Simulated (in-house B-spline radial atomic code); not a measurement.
# Bh⁴⁸⁺: ionisation energy by several methods

Wanted: one ionisation energy, Bh⁴⁸⁺ to configuration [Kr] 4d10 4f12, up the ladder of functionals.

Program: in-house B-spline radial atomic code version 1. Level of theory: scalar-relativistic (X2C), several functionals, spin-polarised; spherical all-electron atom at the radial basis limit. These are calculated values, not measurements, unless marked.

### 1 The system

```
element       : bohrium (Z = 107)
charge        : +48
electrons     : 59
configuration : [Kr] 4d10 4f13
nucleus       : Fermi, rms radius 5.973 fm
```

Outer shells as boxes (Hund's rule):

[Kr] 4d10 4f13
```
[Kr] core
4d [↑↓][↑↓][↑↓][↑↓][↑↓]
4f [↑↓][↑↓][↑↓][↑↓][↑↓][↑↓][↑ ]
```

Where spins are not typed, each open shell is filled with up spins first.

The configuration is taken from the isoelectronic series, and need not be the lowest at this charge.

### 2 exchange-only LDA

The run's settings:

```ini
Z = 107
electrons = 59.0
configuration = [Kr] 4d10 4f13
hamiltonian = x2c
method = lda,
spin_polarised = True
nucleus = fermi
rms_radius = 5.973322202599964
mass_number = 270
atomic_mass = 270.133366
speed_of_light = 137.035999084
```

Main fields of the result record, rounded:

```text
status: converged
scf [iteration, energy, orbital gradient]:
  - [1, -39949.3132157, 8.65]
  - [2, -40136.9014194, 3.08]
  - [3, -40163.3468804, 0.994]
  - [4, -40166.254995, 0.312]
  - [5, -40166.5263877, 0.119]
  - [6, -40166.5751918, 0.00334]
  - [7, -40166.575218, 3.85e-05]
  - [8, -40166.575218, 4.68e-07]
energy [hartree]: {"total": -40166.575218, "kinetic": 55071.7115794, "nuclear": -104682.803829, "coulomb": 9985.25614647, "xc": -540.739115193}
orbitals [hartree, bohr; first row names the columns]:
  - ["name", "occ", "eps", "<r>", "<r^2>", "<1/r>", "r_max"]
  - ["1s up", 1.0, -6273.4994, 0.0096642, 0.00014026, 203.86, 0.0048004]
  - ["1s down", 1.0, -6273.4995, 0.0096642, 0.00014026, 203.86, 0.0048004]
  - ["2s up", 1.0, -1305.289, 0.043631, 0.0023364, 50.388, 0.03723]
  - ["2s down", 1.0, -1305.2853, 0.04363, 0.0023363, 50.388, 0.03723]
  - ["2p up", 3.0, -1042.6405, 0.042955, 0.0022891, 30.705, 0.032716]
  - ["2p down", 3.0, -1042.6367, 0.042955, 0.0022891, 30.706, 0.032716]
  - ["3s up", 1.0, -396.17926, 0.11541, 0.01543, 17.161, 0.10776]
  - ["3s down", 1.0, -396.11818, 0.1154, 0.015427, 17.164, 0.10775]
  - ["3p up", 3.0, -325.15454, 0.12251, 0.017555, 12.053, 0.11351]
  - ["3p down", 3.0, -325.08698, 0.1225, 0.017551, 12.055, 0.1135]
  - ["3d up", 5.0, -272.25738, 0.11388, 0.015142, 10.51, 0.094142]
  - ["3d down", 5.0, -272.20158, 0.11386, 0.015137, 10.511, 0.09413]
  - ["4s up", 1.0, -157.12473, 0.24484, 0.06786, 7.251, 0.23713]
  - ["4s down", 1.0, -157.03477, 0.24487, 0.067877, 7.2492, 0.23714]
  - ["4p up", 3.0, -133.34856, 0.26708, 0.081101, 5.5198, 0.25833]
  - ["4p down", 3.0, -133.26636, 0.26713, 0.08113, 5.5183, 0.25835]
  - ["4d up", 5.0, -113.16562, 0.27448, 0.086426, 4.86, 0.26084]
  - ["4d down", 5.0, -113.08555, 0.27455, 0.086469, 4.8584, 0.26087]
  - ["4f up", 7.0, -95.241892, 0.25748, 0.075738, 4.5108, 0.21755]
  - ["4f down", 6.0, -95.148435, 0.25757, 0.075801, 4.5095, 0.2176]
sum_r [bohr^k]: {"-1": 1059.32, "1": 10.65413, "2": 2.778135}
radius_at_0.001 [bohr]: 0.86
radius_enclosing [bohr]: {"0.5": 0.1615, "0.9": 0.341, "0.99": 0.4857}
slater [hartree]:
  F0(4d up,4d up): 3.2693
  F2(4d up,4d up): 1.6572
  F4(4d up,4d up): 1.1245
  F0(4d up,4d down): 3.2689
  F2(4d up,4d down): 1.6571
  F4(4d up,4d down): 1.1244
  F0(4d up,4f up): 3.3527
  F2(4d up,4f up): 1.6632
  F4(4d up,4f up): 1.0783
  G1(4d up,4f up): 1.7122
  G3(4d up,4f up): 1.1781
  G5(4d up,4f up): 0.86431
  F0(4d up,4f down): 3.3521
  F2(4d up,4f down): 1.663
  F4(4d up,4f down): 1.0782
  F0(4d down,4d down): 3.2684
  F2(4d down,4d down): 1.6569
  F4(4d down,4d down): 1.1243
  F0(4d down,4f up): 3.3522
  F2(4d down,4f up): 1.663
  F4(4d down,4f up): 1.0782
  F0(4d down,4f down): 3.3517
  F2(4d down,4f down): 1.6628
  F4(4d down,4f down): 1.078
  G1(4d down,4f down): 1.7123
  G3(4d down,4f down): 1.1779
  G5(4d down,4f down): 0.86416
  F0(4f up,4f up): 3.5129
  F2(4f up,4f up): 1.8664
  F4(4f up,4f up): 1.2194
  F6(4f up,4f up): 0.89264
  F0(4f up,4f down): 3.5122
  F2(4f up,4f down): 1.866
  F4(4f up,4f down): 1.2191
  F6(4f up,4f down): 0.89237
  F0(4f down,4f down): 3.5116
  F2(4f down,4f down): 1.8655
  F4(4f down,4f down): 1.2187
  F6(4f down,4f down): 0.89209
ionisation_energy [hartree]: 96.699313
```

It took 0.36 s on 1 thread, shared host.

The run also solves the next ion with the same method; the record keeps the difference, ionisation_energy. radius_at_0.001 is where the density falls to 0.001 electrons per bohr³.

Radial density 4πr²n(r) and radial functions P(r) = rR(r):

```tsv
r (bohr)	4πr²n	4d down	4f down
0.000960	85.52	0.0002	0.0000
0.00138	112.3	0.0004	0.0000
0.00199	141.6	0.0010	0.0000
0.00286	168.1	0.0024	0.0000
0.00411	184.0	0.0059	0.0000
0.00591	181.2	0.0146	0.0002
0.00851	159.9	0.0355	0.0006
0.0122	139.8	0.0830	0.0022
0.0176	153.7	0.1884	0.0076
0.0253	201.6	0.3946	0.0252
0.0364	216.5	0.7403	0.0784
0.0524	175.5	1.1661	0.2214
0.0754	188.7	1.3624	0.5459
0.108	206.8	0.8069	1.1116
0.156	139.2	-0.6805	1.7991
0.224	150.1	-2.0134	2.1009
0.323	97.87	-1.8930	1.6177
0.464	16.07	-0.7951	0.7132
0.668	0.4394	-0.1237	0.1380
0.961	0.001103	-0.0049	0.0080
```

Clear maxima of the radial density (full grid of the record): 0.0049, 0.030, 0.090, 0.22 bohr.

### 3 AM05, a GGA

The settings differ from step 2 so:

```diff
@@ -4,3 +4,3 @@
 hamiltonian = x2c
-method = lda,
+method = am05
 spin_polarised = True
```

Main fields:

```text
status: converged
iterations: 8
energy [hartree]: {"total": -40177.4303993, "kinetic": 55088.5565987, "nuclear": -104700.689232, "coulomb": 9986.37089719, "xc": -551.668663446}
orbitals [hartree, bohr; first row names the columns]:
  - ["name", "occ", "eps", "<r>"]
  - ["1s up", 1.0, -6274.1272, 0.0096623]
  - ["1s down", 1.0, -6274.1273, 0.0096623]
  - ["2s up", 1.0, -1305.5774, 0.043625]
  - ["2s down", 1.0, -1305.574, 0.043624]
  - ["2p up", 3.0, -1042.7088, 0.042957]
  - ["2p down", 3.0, -1042.7052, 0.042956]
  - ["3s up", 1.0, -396.34462, 0.1154]
  - ["3s down", 1.0, -396.28543, 0.11539]
  - ["3p up", 3.0, -325.2591, 0.12251]
  - ["3p down", 3.0, -325.19321, 0.1225]
  - ["3d up", 5.0, -272.36813, 0.11388]
  - ["3d down", 5.0, -272.31397, 0.11386]
  - ["4s up", 1.0, -157.26187, 0.24482]
  - ["4s down", 1.0, -157.17562, 0.24485]
  - ["4p up", 3.0, -133.46787, 0.26703]
  - ["4p down", 3.0, -133.38948, 0.26708]
  - ["4d up", 5.0, -113.28093, 0.2744]
  - ["4d down", 5.0, -113.2043, 0.27447]
  - ["4f up", 7.0, -95.352767, 0.25739]
  - ["4f down", 6.0, -95.262156, 0.25749]
sum_r [bohr^k]: {"-1": 1059.549, "1": 10.65186, "2": 2.776477}
ionisation_energy [hartree]: 96.8139968
```

It took 0.39 s on 1 thread, shared host.

### 4 SCAN, a meta-GGA

The settings differ from step 3 so:

```diff
@@ -4,3 +4,3 @@
 hamiltonian = x2c
-method = am05
+method = scan,scan
 spin_polarised = True
```

Main fields:

```text
status: converged
iterations: 7
energy [hartree]: {"total": -40198.4996499, "kinetic": 55135.6288583, "nuclear": -104749.754239, "coulomb": 9988.62951275, "xc": -573.003782051}
orbitals [hartree, bohr; first row names the columns]:
  - ["name", "occ", "eps", "<r>"]
  - ["1s up", 1.0, -6284.7478, 0.0096552]
  - ["1s down", 1.0, -6284.748, 0.0096552]
  - ["2s up", 1.0, -1309.0988, 0.043581]
  - ["2s down", 1.0, -1309.0947, 0.043581]
  - ["2p up", 3.0, -1044.8105, 0.042944]
  - ["2p down", 3.0, -1044.8062, 0.042943]
  - ["3s up", 1.0, -397.96476, 0.11527]
  - ["3s down", 1.0, -397.91667, 0.11526]
  - ["3p up", 3.0, -326.30738, 0.12243]
  - ["3p down", 3.0, -326.24683, 0.12241]
  - ["3d up", 5.0, -272.96418, 0.11391]
  - ["3d down", 5.0, -272.90726, 0.11389]
  - ["4s up", 1.0, -158.09385, 0.24486]
  - ["4s down", 1.0, -157.97833, 0.24491]
  - ["4p up", 3.0, -134.10408, 0.26677]
  - ["4p down", 3.0, -133.99772, 0.26684]
  - ["4d up", 5.0, -113.61707, 0.2742]
  - ["4d down", 5.0, -113.51281, 0.27431]
  - ["4f up", 7.0, -95.456334, 0.25741]
  - ["4f down", 6.0, -95.33749, 0.25753]
sum_r [bohr^k]: {"-1": 1060.104, "1": 10.64839, "2": 2.773859}
ionisation_energy [hartree]: 96.876277
```

Wall time 0.59 s (1 thread, shared host).

Meta-GGA runs start from a PBE run whose iterations are not counted.

### 5 PBE, a GGA

The settings differ from step 4 so:

```diff
@@ -4,3 +4,3 @@
 hamiltonian = x2c
-method = scan,scan
+method = pbe,pbe
 spin_polarised = True
```

Main fields:

```text
status: converged
iterations: 8
energy [hartree]: {"total": -40199.3120263, "kinetic": 55152.7181802, "nuclear": -104766.094081, "coulomb": 9987.83558601, "xc": -573.771711081}
orbitals [hartree, bohr; first row names the columns]:
  - ["name", "occ", "eps", "<r>"]
  - ["1s up", 1.0, -6279.5143, 0.0096536]
  - ["1s down", 1.0, -6279.5144, 0.0096536]
  - ["2s up", 1.0, -1306.5753, 0.043594]
  - ["2s down", 1.0, -1306.5732, 0.043593]
  - ["2p up", 3.0, -1042.9645, 0.042945]
  - ["2p down", 3.0, -1042.9622, 0.042945]
  - ["3s up", 1.0, -396.62765, 0.11532]
  - ["3s down", 1.0, -396.56969, 0.11531]
  - ["3p up", 3.0, -325.34026, 0.12247]
  - ["3p down", 3.0, -325.27482, 0.12245]
  - ["3d up", 5.0, -272.38012, 0.11386]
  - ["3d down", 5.0, -272.32737, 0.11385]
  - ["4s up", 1.0, -157.37558, 0.24472]
  - ["4s down", 1.0, -157.28766, 0.24475]
  - ["4p up", 3.0, -133.52912, 0.26695]
  - ["4p down", 3.0, -133.44984, 0.267]
  - ["4d up", 5.0, -113.30634, 0.27438]
  - ["4d down", 5.0, -113.22875, 0.27445]
  - ["4f up", 7.0, -95.355741, 0.25746]
  - ["4f down", 6.0, -95.263054, 0.25756]
sum_r [bohr^k]: {"-1": 1060.341, "1": 10.65113, "2": 2.776253}
ionisation_energy [hartree]: 96.8141005
```

It took 0.35 s on 1 thread, shared host.

### 6 revTPSS, a meta-GGA

The settings differ from step 5 so:

```diff
@@ -4,3 +4,3 @@
 hamiltonian = x2c
-method = pbe,pbe
+method = revtpss,revtpss
 spin_polarised = True
```

Main fields:

```text
status: converged
iterations: 9
energy [hartree]: {"total": -40193.9063465, "kinetic": 55132.4389735, "nuclear": -104745.312504, "coulomb": 9987.28035801, "xc": -568.313173848}
orbitals [hartree, bohr; first row names the columns]:
  - ["name", "occ", "eps", "<r>"]
  - ["1s up", 1.0, -6282.0262, 0.0096521]
  - ["1s down", 1.0, -6282.0264, 0.0096521]
  - ["2s up", 1.0, -1306.8937, 0.043589]
  - ["2s down", 1.0, -1306.892, 0.043589]
  - ["2p up", 3.0, -1043.0233, 0.042947]
  - ["2p down", 3.0, -1043.0212, 0.042946]
  - ["3s up", 1.0, -396.73342, 0.11531]
  - ["3s down", 1.0, -396.68198, 0.1153]
  - ["3p up", 3.0, -325.37306, 0.12247]
  - ["3p down", 3.0, -325.31116, 0.12245]
  - ["3d up", 5.0, -272.3687, 0.11388]
  - ["3d down", 5.0, -272.31674, 0.11386]
  - ["4s up", 1.0, -157.46788, 0.24482]
  - ["4s down", 1.0, -157.3786, 0.24485]
  - ["4p up", 3.0, -133.60488, 0.26698]
  - ["4p down", 3.0, -133.52438, 0.26703]
  - ["4d up", 5.0, -113.33454, 0.27437]
  - ["4d down", 5.0, -113.25429, 0.27444]
  - ["4f up", 7.0, -95.344032, 0.25741]
  - ["4f down", 6.0, -95.247275, 0.25752]
sum_r [bohr^k]: {"-1": 1060.083, "1": 10.65102, "2": 2.77589}
ionisation_energy [hartree]: 96.796389
```

It took 0.67 s on 1 thread, shared host.

### 7 All methods side by side

| method | rung | total energy (hartree) | ΔSCF (eV) | −ε highest (eV) |
| --- | --- | --- | --- | --- |
| exchange-only LDA | LDA | -40166.5752 | 2631.32 | 2589.12 (4f down) |
| AM05 | GGA | -40177.4304 | 2634.44 | 2592.22 (4f down) |
| PBE | GGA | -40199.3120 | 2634.45 | 2592.24 (4f down) |
| SCAN | meta-GGA | -40198.4996 | 2636.14 | 2594.27 (4f down) |
| revTPSS | meta-GGA | -40193.9063 | 2633.96 | 2591.81 (4f down) |

What this shows: For the ionisation energy the methods span 4.82 eV, from exchange-only LDA (2631.32 eV) to SCAN (2636.14 eV), which is 0.18 % of the mean. No tabulated value is at hand. Relativistic terms that a run leaves out are large in so heavy an atom.

Members of this set that are not shown: 2 used exact exchange with fractional occupations of an open shell, which is unsound here.

What each method cost (CPU seconds, one thread, shared host; runs marked * also made radial tables):

| method | CPU time |
| --- | --- |
| PBE | 0.35 s |
| exchange-only LDA* | 0.36 s |
| AM05* | 0.39 s |
| SCAN | 0.59 s |
| revTPSS | 0.67 s |
